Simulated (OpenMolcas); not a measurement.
# Tm²⁺ with 6 ligands (chloride): CASSCF and CASPT2 levels and susceptibility

Which state of Tm²⁺ lies lowest among these ligands, how large is the field, and what χT follows?

Program: OpenMolcas 26.06. Level of theory: state-averaged CASSCF and CASPT2, spin-orbit coupling by RASSI with atomic mean-field integrals. These are calculated values, not measurements, unless marked.

## 1. The system

- Species: Tm²⁺ (thulium, Z = 69, 67 electrons)
- Basis: ANO-RCC-VDZP [7s6p4d2f1g], 176 functions with the ligands
- Scalar Hamiltonian: DKH2, point nucleus
- Inactive shells: 1s 2s 2p 3s 3p 3d 4s 4p 4d 5s 5p of the metal, and all ligand shells
- Active space: 13 electrons in 7 orbitals (4f)
- Some configurations of this space: 4f¹³
- Orbitals: optimised for the highest spin of each parity, averaged over all roots

The outer shells:

4f13
```
4f [↑↓][↑↓][↑↓][↑↓][↑↓][↑↓][↑ ]
```

Tm²⁺ is taken with 6 ligands (chloride) in octahedron coordination (Oh) at 2.98 Å. A charge of +0.667 e stands 2.8 Å behind each ligand. Ligand basis ANO-RCC-VDZP. The distances are assumed, not relaxed.

```xyz
7

Tm    0.0000    0.0000    0.0000
Cl    2.9800    0.0000    0.0000
Cl    0.0000    2.9800    0.0000
Cl   -2.9800    0.0000    0.0000
Cl    0.0000   -2.9800    0.0000
Cl    0.0000    0.0000    2.9800
Cl    0.0000    0.0000   -2.9800
```

Each step is its own input file, run in one work folder so that later steps find the files of earlier ones. Labels, J, g values, rates, χT and fits are worked out afterwards by a script from the matrices that RASSI stores. The input lists half of the charges; inversion (Group=XYZ) makes the rest.

## 2. Basis and integrals

Contents of a.inp:

```
&GATEWAY
Coord
7

Tm 0.0 0.0 0.0
Cl 2.980000 0.000000 0.000000
Cl 0.000000 2.980000 0.000000
Cl -2.980000 0.000000 0.000000
Cl 0.000000 -2.980000 0.000000
Cl 0.000000 0.000000 2.980000
Cl 0.000000 0.000000 -2.980000
Basis=Tm.ANO-RCC-VDZP,Cl.ANO-RCC-VDZP
Group=XYZ
NoMove
AngMom=0.0 0.0 0.0
AMFI
RICD
XField
3 Angstrom 0
5.780000 0.000000 0.000000 0.666667
0.000000 5.780000 0.000000 0.666667
0.000000 0.000000 5.780000 0.666667
&SEWARD
```

Launch:

```console
$ OMP_NUM_THREADS=1 MOLCAS_MEM=2457 MOLCAS_PROJECT=a pymolcas a.inp > a.log
```

The log of the run:

```text
Basis set label: TM.ANO-RCC...7S6P4D2F1G.

      Electronic valence basis set:
      ------------------
      Associated Effective Charge  69.000000 au
      Associated Actual Charge     69.000000 au
      Nuclear Model: Point charge

      Shell  nPrim  nBasis  Cartesian Spherical Contaminant
         s      25       7        X
         p      22       6        X
         d      15       4                 X
         f      11       2                 X
         g       4       1                 X
                  Relativistic Douglas-Kroll-Hess integrals:
                    - DKH order of Hamiltonian: 2
                    - DKH order of Properties : 0
                  Atomic mean-field integrals
```

## 3. CASSCF: doublets of odd parity, 7 roots

Contents of a.inp:

```
&RASSCF
FileOrb=start.orb
Symmetry=2
Spin=2
nActEl=13 0 0
Inactive=42 39
Ras2=0 7
CIRoot=7 7 1
SDav=7
CIMx=300
Iter=150 100
PrWF=0.3
OrbListing=Nothing
MaxOrb=0
LevShft=1.0
>>> COPY $Project.JobIph JOB001
```

Launch:

```console
$ OMP_NUM_THREADS=1 MOLCAS_MEM=2457 MOLCAS_PROJECT=a pymolcas a.inp > a.log
```

start.orb holds start orbitals that the driver prepared beforehand, or those of the step before.

The log of the run, shortened:

```text
[...]
      Number of active orbitals                  7
[...]
      Spin quantum number                      0.5
[...]
      Active orbitals                            0   7
[...]
      Number of CSFs                             7
      Number of root(s) required                 7
[...]
      Convergence after 17 iterations
[...]
      Natural orbitals and occupation numbers for root  1
      sym 2:   2.000000   2.000000   1.000000   2.000000   2.000000   2.000000   2.000000
      Natural orbitals and occupation numbers for root  2
      sym 2:   1.000000   2.000000   2.000000   2.000000   2.000000   2.000000   2.000000
      Natural orbitals and occupation numbers for root  3
      sym 2:   2.000000   2.000000   2.000000   1.000000   2.000000   2.000000   2.000000
::    RASSCF root number  1 Total energy: -16321.84981865
::    RASSCF root number  2 Total energy: -16321.84981865
::    RASSCF root number  3 Total energy: -16321.84981865
::    RASSCF root number  4 Total energy: -16321.84951665
::    RASSCF root number  5 Total energy: -16321.84951665
::    RASSCF root number  6 Total energy: -16321.84951665
::    RASSCF root number  7 Total energy: -16321.84938327
```

## 4. RASSI: spin-orbit coupling between the states

Contents of a.inp:

```
&RASSI
NrOfJobIphs=1 7
1 2 3 4 5 6 7
IphNames
JOB001
EJob
SpinOrbit
DIPRint=1.0
SOCoupling=1000.0
Subsets=2
Property=9
'ANGMOM' 1 'ANGMOM' 2 'ANGMOM' 3 'MLTPL  1' 1 'MLTPL  1' 2 'MLTPL  1' 3
'AMFI' 1 'AMFI' 2 'AMFI' 3
SOProperty=3
'ANGMOM' 1 'ANGMOM' 2 'ANGMOM' 3
```

Launch:

```console
$ OMP_NUM_THREADS=1 MOLCAS_MEM=2457 MOLCAS_PROJECT=a pymolcas a.inp > a.log
```

The log of the run, shortened:

```text
SPIN-FREE ENERGIES:
  (Shifted by EMIN (a.u.) =     -16321.8498186506)
 SF State       Relative EMIN(au)   Rel lowest level(eV)    D:o, cm**(-1)
     1             0.0000000000        0.0000000000              0.0000
     2             0.0000000000        0.0000000000              0.0000
     3             0.0000000000        0.0000000000              0.0000
     4             0.0003020039        0.0082179450             66.2822
     5             0.0003020039        0.0082179450             66.2822
     6             0.0003020039        0.0082179450             66.2822
     7             0.0004353809        0.0118473182             95.5551
     Dipole printing threshold changed to   1.00000000E+00
Eigenvalues of complex Hamiltonian:
   -----------------------------------
  (Shifted by EMIN (a.u.) =     -16321.8498186506)
 SO State       Relative EMIN(au)   Rel lowest level(eV)    D:o, cm**(-1)
     1            -0.0172348298        0.0000000000              0.0000
     2            -0.0172348298        0.0000000000              0.0000
     3            -0.0170404395        0.0052896285             42.6637
     4            -0.0170404395        0.0052896285             42.6637
     5            -0.0170404395        0.0052896291             42.6637
     6            -0.0170404395        0.0052896291             42.6637
     7            -0.0168511146        0.0104414228             84.2158
     8            -0.0168511146        0.0104414228             84.2158
     9             0.0230882208        1.0972461052           8849.8867
    10             0.0230882208        1.0972461047           8849.8867
    11             0.0230882208        1.0972461052           8849.8867
[...]
```

Time for these steps: 19 s (1 thread of Arm Neoverse V2, shared host).

States without spin-orbit coupling:

```
state  degeneracy  E (cm-1)
  2T1           3         0
  2T2           3        66
  2A2           1        96
```

With spin-orbit coupling:

```csv
E (cm-1),Degeneracy,Label,2S+1,g
0.0,2,Γ6,2,2.66 2.66 2.66
42.7,4,Γ8,2,
84.2,2,Γ7,2,3.43 3.43 3.43
8850,4,Γ8,2,
8903,2,Γ7,2,1.43 1.43 1.43
```

Principal g values are given for doublets only; a zero marks a field direction without first-order Zeeman splitting.

Powder χT (cm³ K/mol): 0.79 at 2 K, 0.98 at 5 K, 1.28 at 10 K, 1.81 at 20 K, 2.38 at 50 K, 2.52 at 100 K, 2.55 at 150 K, 2.56 at 200 K, 2.56 at 250 K, 2.57 at 300 K.

The orbitals of the open shell are 100 to 100 % metal; the Mulliken charge of the metal is +1.76 e.

Stevens parameters of the J = 7/2 multiplet, 84 cm⁻¹ wide (cm⁻¹): B40 = -4.246e-02, B44 = -2.123e-01, B60 = 2.665e-04, B64 = -5.597e-03.

## 5. CASPT2: IPEA 0.25, imaginary shift 0.1 (closed shells correlated: 5s 5p of the metal, with ligand shells; the Frozen line counts the rest)

Contents of a.inp:

```
>>> COPY JOB001 $Project.JobIph
&CASPT2
Multistate=7 1 2 3 4 5 6 7
NoMult
Frozen=29 24
IPEA=0.25
Imaginary=0.1
MaxIter=60
WThr=0.0 0.3 0.05
PrWF=0.5
NoMix
```

The log of the run:

```text
Orbital specifications:
      -----------------------

      Symmetry species                           1   2
                                                ag  au
      Frozen orbitals                           29  24
      Inactive orbitals                         13  15
      Active orbitals                            0   7
      Secondary orbitals                        48  40
      Deleted orbitals                           0   0
      Number of basis functions                 90  86
Type of calculation                        SS-CASPT2
      Fock operator                              state-specific
      IPEA shift                                 0.25
      Real shift                                 0.00
      Imaginary shift                            0.10
      The input orbitals will be transformed to quasi-canonical
Reference energy:      -16321.8498186506
      E2 (Non-variational):      -1.9707581940
      Shift correction:          -0.0021716407
      E2 (Variational):          -1.9729298347
      Total energy:          -16323.8227484853
      Residual norm:              0.0000001998
      Reference weight:           0.63781
      Contributions to the CASPT2 correlation energy
      Active & Virtual Only:         -0.5655250170
      One Inactive Excited:          -0.3257724533
      Two Inactive Excited:          -1.0794607237
Reference energy:      -16321.8498186506
      E2 (Non-variational):      -1.9707258807
      Shift correction:          -0.0021715251
      E2 (Variational):          -1.9728974059
      Total energy:          -16323.8227160564
      Residual norm:              0.0000001959
      Reference weight:           0.63782
      Contributions to the CASPT2 correlation energy
      Active & Virtual Only:         -0.5655155495
      One Inactive Excited:          -0.3257521701
      Two Inactive Excited:          -1.0794581611
::    CASPT2 Root  1     Total energy: -16323.82274849
::    CASPT2 Root  2     Total energy: -16323.82271606
::    CASPT2 Root  3     Total energy: -16323.82275026
::    CASPT2 Root  4     Total energy: -16323.82228762
::    CASPT2 Root  5     Total energy: -16323.82229248
::    CASPT2 Root  6     Total energy: -16323.82227964
::    CASPT2 Root  7     Total energy: -16323.82179902
```

Time for this run: 27 s (1 thread of Arm Neoverse V2, shared host).

SS-CASPT2: lowest energy less the reference's lowest, -1.9729 hartree; reference weights 0.638.

States without spin-orbit coupling:

```csv
state,degeneracy,E (cm-1)
2T1,3,0
2T2,3,99
2A2,1,206
```

With spin-orbit coupling:

```json
{"E (cm-1)": "0", "Degeneracy": "2", "Label": "Γ6", "2S+1": "2", "g": "2.66 2.66 2.66"}
{"E (cm-1)": "64", "Degeneracy": "4", "Label": "Γ8", "2S+1": "2", "g": ""}
{"E (cm-1)": "160", "Degeneracy": "2", "Label": "Γ7", "2S+1": "2", "g": "3.42 3.42 3.42"}
{"E (cm-1)": "8860", "Degeneracy": "4", "Label": "Γ8", "2S+1": "2", "g": ""}
{"E (cm-1)": "8970", "Degeneracy": "2", "Label": "Γ7", "2S+1": "2", "g": "1.42 1.42 1.42"}
```

Powder χT (cm³ K/mol): 0.75 at 2 K, 0.87 at 5 K, 1.08 at 10 K, 1.48 at 20 K, 2.15 at 50 K, 2.43 at 100 K, 2.50 at 150 K, 2.53 at 200 K, 2.55 at 250 K, 2.55 at 300 K.

## 6. The methods side by side

A. CASSCF
B. SS-CASPT2, IPEA 0.25, imaginary shift 0.1 (closed shells correlated: 5s 5p of the metal, with ligand shells; the Frozen line counts the rest)

```csv
method,ground state,first state of that spin (cm-1),first gap with spin-orbit (cm-1),χT at 300 K
A,2T1,2T2 66.28,42.7,2.57
B,2T1,2T2 99.13,63.6,2.55
```

## 7. Summary of results

| quantity | value |
| --- | --- |
| method | SS-CASPT2, IPEA 0.25, imaginary shift 0.1 (closed shells correlated: 5s 5p of the metal, with ligand shells; the Frozen line counts the rest) |
| spin-free ground state | 2T1, 3-fold in its orbital part |
| first state of the same spin within the active space | 2T2 at 99.1 cm⁻¹ |
| lowest level | 2-fold Γ6, g = 2.66, 2.66, 2.66 |
| next level | 63.6 cm⁻¹ |
| χT at 300 K | 2.55 cm³ K/mol |
| effective moment at 300 K | 4.52 μB |

Cost by method:

```
                                              method  time of its own steps  time with the reference
                                           A. CASSCF                   19 s                     19 s
B. SS-CASPT2, IPEA 0.25, imaginary shift 0.1, +5s 5p                   27 s                     47 s
```

Times are of one thread on a shared host.

The spin-free ground state (2T1) is 3-fold and keeps the highest spin of the shell.
